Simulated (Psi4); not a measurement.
# HF/STO-3G run of GeSe (Germanium monoselenide)

Aim: the energy change on altering one bond length of GeSe (Germanium monoselenide) at HF/STO-3G, from 2 runs. 

The calculation is run with Psi4 1.11.

1 further run of the same task is left out (it didn't finish).

## 1. The molecule

The species is GeSe (2 atoms), meant as a singlet with charge 0. SMILES: `[Ge-]#[Se+]`. The bond length is the measured one.

Bond lengths: Ge1–Se2 2.135 Å.

## 2. Energy and forces at HF/STO-3G

run.py

```python
import psi4

psi4.set_memory(1600000000)
psi4.set_num_threads(1)
psi4.set_output_file('gese.out', False)

molecule = psi4.geometry("""
0 1
Ge     0.000000     0.000000     0.000000
Se     0.000000     0.000000     2.134629
symmetry c1
no_reorient
no_com
""")

psi4.set_options({
    'basis': 'STO-3G',
    'reference': 'rhf',
    'puream': True,
    'e_convergence': 1e-09,
    'd_convergence': 1e-08,
    'scf_type': 'pk',
})

e_tot, wfn = psi4.gradient('hf', molecule=molecule, return_wfn=True)
psi4.oeprop(wfn, 'LOWDIN_CHARGES', 'QUADRUPOLE', 'MULLIKEN_CHARGES', title='HF')
print('gradient / Eh bohr^-1')
print(e_tot.np.round(6))
print(f'energy = {wfn.energy():.10f} Eh')
for k, v in sorted(psi4.core.scalar_variables().items()):
    print(f'{k:45s} {v:18.10f}')
```

The run is started by

```bash
python run.py
```

gese.out:

```text
[...]
  Running in c1 symmetry.
[...]
  Nuclear repulsion =  269.716566770600423
[...]
  Multiplicity = 1
[...]
  Nalpha       = 33
  Nbeta        = 33
[...]
    Number of basis functions: 36
[...]
   @RHF iter   1: -4425.23656168660909   -4.92586e+00   1.28613e-02 DIIS/ADIIS
[...]
   @RHF iter   9: -4425.31484327273483   -5.45697e-12   2.74772e-09 DIIS
[...]
    Orbital Energies [Eh]
    ---------------------
    Doubly Occupied:
       1A   -455.498955     2A   -400.500259     3A    -58.667666
       4A    -53.381494     5A    -53.380875     6A    -53.380875
       7A    -50.348907     8A    -45.411872     9A    -45.411872
      10A    -45.410600    11A     -8.141287    12A     -6.454705
      13A     -5.980877    14A     -5.974266    15A     -5.974266
      16A     -4.493981    17A     -4.493981    18A     -4.491243
      19A     -1.596035    20A     -1.593394    21A     -1.593394
      22A     -1.588359    23A     -1.588359    24A     -0.770221
      25A     -0.631700    26A     -0.631700    27A     -0.627454
      28A     -0.627454    29A     -0.616086    30A     -0.447325
      31A     -0.254699    32A     -0.245569    33A     -0.245569
[...]
  @RHF Final Energy: -4425.31484327273483
   => Energetics <=
    Nuclear Repulsion Energy =            269.7165667706004228
    One-Electron Energy =               -6749.1522183129591212
    Two-Electron Energy =                2054.1208082696234669
    Total Energy =                      -4425.3148432727357431
[...]
  -Total Gradient:
     Atom            X                  Y                   Z
    ------   -----------------  -----------------  -----------------
       1       -0.000000000000     0.000000000000    -0.065340504417
       2        0.000000000000    -0.000000000000     0.065340504681
[...]
 Multipole Moments:
 ------------------------------------------------------------------------------------
     Multipole            Electronic (a.u.)      Nuclear  (a.u.)        Total (a.u.)
 ------------------------------------------------------------------------------------
 L = 1.  Multiply by 2.5417464519 to convert [e a0] to [Debye]
 Dipole X            :         -0.0000000            0.0000000           -0.0000000
 Dipole Y            :          0.0000000            0.0000000            0.0000000
 Dipole Z            :       -138.2006836          137.1513824           -1.0493011
 Magnitude           :                                                    1.0493011
 L = 2.  Multiply by 1.3450342976 to convert [e a0^2] to [Debye ang]
 Quadrupole XX       :        -22.3373148            0.0000000          -22.3373148
 Quadrupole XY       :          0.0000000            0.0000000            0.0000000
[...]
  Mulliken Charges: (a.u.)
   Center  Symbol    Alpha    Beta     Spin     Total
       1    GE    15.82948 15.82948  0.00000  0.34104
       2    SE    17.17052 17.17052  0.00000 -0.34104
   Total alpha = 33.00000, Total beta = 33.00000, Total charge = -0.00000
  Lowdin Charges: (a.u.)
   Center  Symbol    Alpha    Beta     Spin     Total
       1    GE    15.86036 15.86036  0.00000  0.27929
       2    SE    17.13964 17.13964  0.00000 -0.27929
  Total alpha = 33.00000, Total beta = 33.00000, Total charge = -0.00000
```

The script printed:

```text
gradient / Eh bohr^-1
[[-0.        0.       -0.065341]
 [ 0.       -0.        0.065341]]
energy = -4425.3148432727 Eh
CURRENT ENERGY                                  -4425.3148432727
CURRENT REFERENCE ENERGY                        -4425.3148432727
DD SOLVATION ENERGY                                 0.0000000000
HF KINETIC ENERGY                                4425.2467131544
HF POTENTIAL ENERGY                             -8850.5615564271
HF TOTAL ENERGY                                 -4425.3148432727
HF VIRIAL RATIO                                     2.0000153958
NUCLEAR REPULSION ENERGY                          269.7165667706
ONE-ELECTRON ENERGY                             -6749.1522183130
PCM POLARIZATION ENERGY                             0.0000000000
PE ENERGY                                           0.0000000000
SCF ITERATION ENERGY                            -4425.3148432727
SCF ITERATIONS                                      9.0000000000
SCF TOTAL ENERGY                                -4425.3148432727
TWO-ELECTRON ENERGY                              2054.1208082696
```

It took 2.3 s on 1 thread of AMD EPYC 7R43 (Zen 3), shared host; peak memory 0.19 GiB.

## 3. The distorted shape: a single-point energy at HF/STO-3G

run.py

```python
import psi4

psi4.set_memory('1600 MB')
psi4.set_num_threads(1)
psi4.set_output_file('psi4.out', False)

mol = psi4.geometry("""
0 1
Ge
Se 1 2.4548
units angstrom
symmetry c1
no_reorient
no_com
""")

psi4.set_options({
    'basis': 'STO-3G',
    'reference': 'rhf',
    'puream': True,
    'e_convergence': 1e-09,
    'd_convergence': 1e-08,
    'scf_type': 'pk',
})

e_tot, wfn = psi4.energy("hf", return_wfn=True)
psi4.oeprop(wfn, "MAYER_INDICES", "LOWDIN_CHARGES", "DIPOLE", title="HF")
print(f'hf energy: {e_tot:.10f} Eh')
```

The run is started by

```bash
python run.py
```

psi4.out:

```text
Psi4 1.11 release

   => Loading Basis Set <=

    Name: STO-3G
    Role: ORBITAL
    Keyword: BASIS

         ---------------------------------------------------------
                                   SCF
                              RHF Reference
                        1 Threads,   1525 MiB Core
         ---------------------------------------------------------

  ==> Geometry <==

    Molecular point group: c1
    Full point group: C_inf_v

    Geometry (in Angstrom), charge = 0, multiplicity = 1:

       Center              X                  Y                   Z               Mass
    ------------   -----------------  -----------------  -----------------  -----------------
         GE           0.000000000000     0.000000000000    -1.275234082897    73.921177761000
         SE           0.000000000000     0.000000000000     1.179565917103    79.916521800000

  Running in c1 symmetry.

  Rotational constants: A = ************  B =      0.07285  C =      0.07285 [cm^-1]
  Rotational constants: A = ************  B =   2183.94801  C =   2183.94801 [MHz]
  Nuclear repulsion =  234.538375920221597

  Charge       = 0
  Multiplicity = 1
  Electrons    = 66
  Nalpha       = 33
  Nbeta        = 33

  ==> Algorithm <==

  SCF Algorithm Type is PK.
  DIIS enabled.
  MOM disabled.
  Fractional occupation disabled.
  Guess Type is SAD.
  Energy threshold   = 1.00e-09
  Density threshold  = 1.00e-08
  Integral threshold = 1.00e-12

  ==> Primary Basis <==

  Basis Set: STO-3G
    Blend: STO-3G
    Number of shells: 16
    Number of basis functions: 36
    Number of Cartesian functions: 38
    Spherical Harmonics?: true
    Max angular momentum: 2

  ==> Integral Setup <==

  Using in-core PK algorithm.
   Calculation information:
      Number of atoms:                   2
      Number of AO shells:              16
      Number of primitives:             48
      Number of atomic orbitals:        38
      Number of basis functions:        36

      Integral cutoff                 1.00e-12
      Number of threads:                 1

  Performing in-core PK
  Using 444222 doubles for integral storage.
  We computed 5946 shell quartets total.
  Whereas there are 9316 unique shell quartets.

  ==> DiskJK: Disk-Based J/K Matrices <==

    J tasked:                  Yes
    K tasked:                  Yes
    wK tasked:                  No
    Memory [MiB]:             1144
    Schwarz Cutoff:          1E-12

  Minimum eigenvalue in the overlap matrix is 4.2609707932E-01.
  Reciprocal condition number of the overlap matrix is 2.5941189037E-01.
    Using symmetric orthogonalization.

  ==> Pre-Iterations <==

  SCF Guess: Superposition of Atomic Densities via on-the-fly atomic UHF (no occupation information).

   -------------------------
    Irrep   Nso     Nmo
   -------------------------
     A         36      36
   -------------------------
    Total      36      36
   -------------------------

  ==> Iterations <==

                        Total Energy        Delta E     RMS |[F,P]|

   @RHF iter SAD: -4419.83489766399725   -4.41983e+03   0.00000e+00
   @RHF iter   1: -4425.20032362412530   -5.36543e+00   1.19326e-02 ADIIS/DIIS
   @RHF iter   2: -4425.24391104066945   -4.35874e-02   9.28785e-04 ADIIS/DIIS
   @RHF iter   3: -4425.24485404450297   -9.43004e-04   2.67032e-04 ADIIS/DIIS
   @RHF iter   4: -4425.24505545825195   -2.01414e-04   2.67687e-04 ADIIS/DIIS
   @RHF iter   5: -4425.24520337010836   -1.47912e-04   7.35330e-05 DIIS
   @RHF iter   6: -4425.24523298289569   -2.96128e-05   2.54425e-05 DIIS
   @RHF iter   7: -4425.24523579778815   -2.81489e-06   1.66276e-06 DIIS
   @RHF iter   8: -4425.24523580668847   -8.90032e-09   4.71604e-07 DIIS
   @RHF iter   9: -4425.24523580752339   -8.34916e-10   1.27680e-07 DIIS
   @RHF iter  10: -4425.24523580758614   -6.27551e-11   4.81530e-09 DIIS
  Energy and wave function converged.

  ==> Post-Iterations <==

    Orbital Energies [Eh]
    ---------------------

    Doubly Occupied:

       1A   -455.442438     2A   -400.494108     3A    -58.611906
       4A    -53.326174     5A    -53.324947     6A    -53.324947
       7A    -50.342368     8A    -45.405470     9A    -45.405470
      10A    -45.403763    11A     -8.088680    12A     -6.456834
      13A     -5.928563    14A     -5.921525    15A     -5.921525
      16A     -4.497496    17A     -4.497496    18A     -4.490515
      19A     -1.543916    20A     -1.541290    21A     -1.541290
      22A     -1.534214    23A     -1.534214    24A     -0.693724
      25A     -0.635081    26A     -0.635081    27A     -0.627364
      28A     -0.627364    29A     -0.619934    30A     -0.460213
      31A     -0.232969    32A     -0.191972    33A     -0.191972

    Virtual:

      34A      0.135549    35A      0.135549    36A      0.338220

    Final Occupation by Irrep:
              A
    DOCC [    33 ]
    NA   [    33 ]
    NB   [    33 ]

  @RHF Final Energy: -4425.24523580758614

   => Energetics <=

    Nuclear Repulsion Energy =            234.5383759202215970
    One-Electron Energy =               -6680.5775758316813153
    Two-Electron Energy =                2020.7939641038738046
    Total Energy =                      -4425.2452358075861412

Computation Completed

Properties will be evaluated at   0.000000,   0.000000,   0.000000 [a0]

Properties computed using the SCF density matrix

 Multipole Moments:

 ------------------------------------------------------------------------------------
     Multipole            Electronic (a.u.)      Nuclear  (a.u.)        Total (a.u.)
 ------------------------------------------------------------------------------------

 L = 1.  Multiply by 2.5417464519 to convert [e a0] to [Debye]
 Dipole X            :         -0.0000000            0.0000000           -0.0000000
 Dipole Y            :         -0.0000000            0.0000000           -0.0000000
 Dipole Z            :         -0.3214908           -1.3270592           -1.6485500
 Magnitude           :                                                    1.6485500

 ------------------------------------------------------------------------------------

	total time  =          0 seconds =       0.00 minutes

Properties will be evaluated at   0.000000,   0.000000,   0.000000 [a0]

Properties computed using the HF density matrix

 Multipole Moments:

 ------------------------------------------------------------------------------------
     Multipole            Electronic (a.u.)      Nuclear  (a.u.)        Total (a.u.)
 ------------------------------------------------------------------------------------

 L = 1.  Multiply by 2.5417464519 to convert [e a0] to [Debye]
 Dipole X            :         -0.0000000            0.0000000           -0.0000000
 Dipole Y            :         -0.0000000            0.0000000           -0.0000000
 Dipole Z            :         -0.3214908           -1.3270592           -1.6485500
 Magnitude           :                                                    1.6485500

 ------------------------------------------------------------------------------------
  Lowdin Charges: (a.u.)
   Center  Symbol    Alpha    Beta     Spin     Total
       1    GE    15.80870 15.80870  0.00000  0.38259
       2    SE    17.19130 17.19130  0.00000 -0.38259

  Total alpha = 33.00000, Total beta = 33.00000, Total charge =  0.00000

  Mayer Bond Indices:

  Irrep: 1 Size: 2 x 2

                 1                   2

    1     0.00000000000000     2.13181331185389
    2     2.13181331185389     0.00000000000000

  Atomic Valences:

 #  #
 Irrep: 1
      1:    2.131813311853886
      2:    2.131813311853886
```

Standard output:

```text
hf energy: -4425.2452358076 Eh
```

Wall time 1.8 s (1 thread of AMD EPYC 7R43 (Zen 3), shared host); peak memory 0.19 GiB.

## 4. Outcome

Level: HF/STO-3G.

| quantity | value |
| --- | --- |
| first shape: total energy | -4425.31484 Eh |
| first shape: dipole moment | 2.67 D |
| first shape: HOMO energy | -6.68 eV |
| first shape: LUMO energy | 4.53 eV |
| first shape: HOMO–LUMO gap | 11.21 eV |
| first shape: largest force on an atom | 3.360 eV/Å |
| distorted shape: total energy | -4425.24524 Eh |
| distorted shape: dipole moment | 4.19 D |
| distorted shape: HOMO energy | -5.22 eV |
| distorted shape: LUMO energy | 3.69 eV |
| distorted shape: HOMO–LUMO gap | 8.91 eV |
| energy change with the Ge1–Se2 bond stretched from 2.135 to 2.455 Å | 1.894 eV |

**Reading.** With the Ge1–Se2 bond stretched from 2.135 to 2.455 Å the energy rises by 1.89 eV (183 kJ/mol). The first shape isn't relaxed at this level, so the change isn't measured from a minimum. The minimal basis adds a large error of its own. The largest force (first shape) is 3.36 eV/Å: the shape isn't a stationary point for this species at this level.
